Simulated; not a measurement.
# SnGeTe2: the cost of one run

Computed with an electronic-structure code (DFT PBE, scalar-relativistic, plane waves, PAW, unless a step's input says otherwise).

**1. The system as given**

It takes space group P4/mmm (No. 123, tetragonal). Conventional cell: a = 4.351 Å, b = 4.351 Å, c = 6.153 Å, α = 90.00°, β = 90.00°, γ = 90.00°. Around Sn (site symmetry 4/mmm) lie 6 Te at 3.08 Å. Ge (site symmetry 4/mmm) is surrounded by 6 Te at 3.08 Å. Te (site symmetry 4/mmm) is surrounded by 2 Sn at 3.08 Å and 4 Ge at 3.08 Å. Around Te (site symmetry 4/mmm) lie 2 Ge at 3.08 Å and 4 Sn at 3.08 Å.

As a file:

```cif
data_structure
_symmetry_space_group_name_H-M 'P 1'
_symmetry_Int_Tables_number 1
_cell_length_a 4.3510
_cell_length_b 4.3510
_cell_length_c 6.1533
_cell_angle_alpha 90.000
_cell_angle_beta 90.000
_cell_angle_gamma 90.000
_cell_volume 116.49
loop_
_atom_site_label
_atom_site_type_symbol
_atom_site_fract_x
_atom_site_fract_y
_atom_site_fract_z
_atom_site_occupancy
Sn1 Sn 0.00000 0.00000 0.00000 1
Ge1 Ge 0.50000 0.50000 0.50000 1
Te1 Te 0.00000 0.00000 0.50000 1
Te2 Te 0.50000 0.50000 0.00000 1
```

The start is an ordering of an alloy on its end members' structure types: elements ordered on the sites of the GeTe type, Ge/Sn on Ge (P4/mmm, No. 123).

**2. A first look at the guess**

Contents of input.yaml:

```yaml
crystal:
  lattice:
    - [4.35102493, 0.0, 0.0]
    - [0.0, 4.35102493, 0.0]
    - [0.0, 0.0, 6.15327846]
  atoms:
    - { symbol: Sn, position: [0.0, 0.0, 0.0] }
    - { symbol: Ge, position: [0.5, 0.5, 0.5] }
    - { symbol: Te, position: [0.0, 0.0, 0.5] }
    - { symbol: Te, position: [0.5, 0.5, 0.0] }
basis:
  ecutwfc: 420
kpoints:
  mp_grid: { grid: [4, 4, 4] }
hamiltonian:
  xc: pbe
scf:
  occupations: { method: gaussian, width: 0.1 }
  lower_state_search: "off"
output:
  forces: true
  stress: true
  eigenvalues: true
```

The run is started by

```bash
$ dft run input.yaml --threads 1 --pin off --max-ram 2560MiB --backend cpu --events-out ev --progress --plain --runs-dir out
```

Q: Estimate wall time and peak memory on 1 thread of Intel Xeon Platinum 8488C (Sapphire Rapids), shared host.

About 3 s, with a peak of 0.46 GiB.
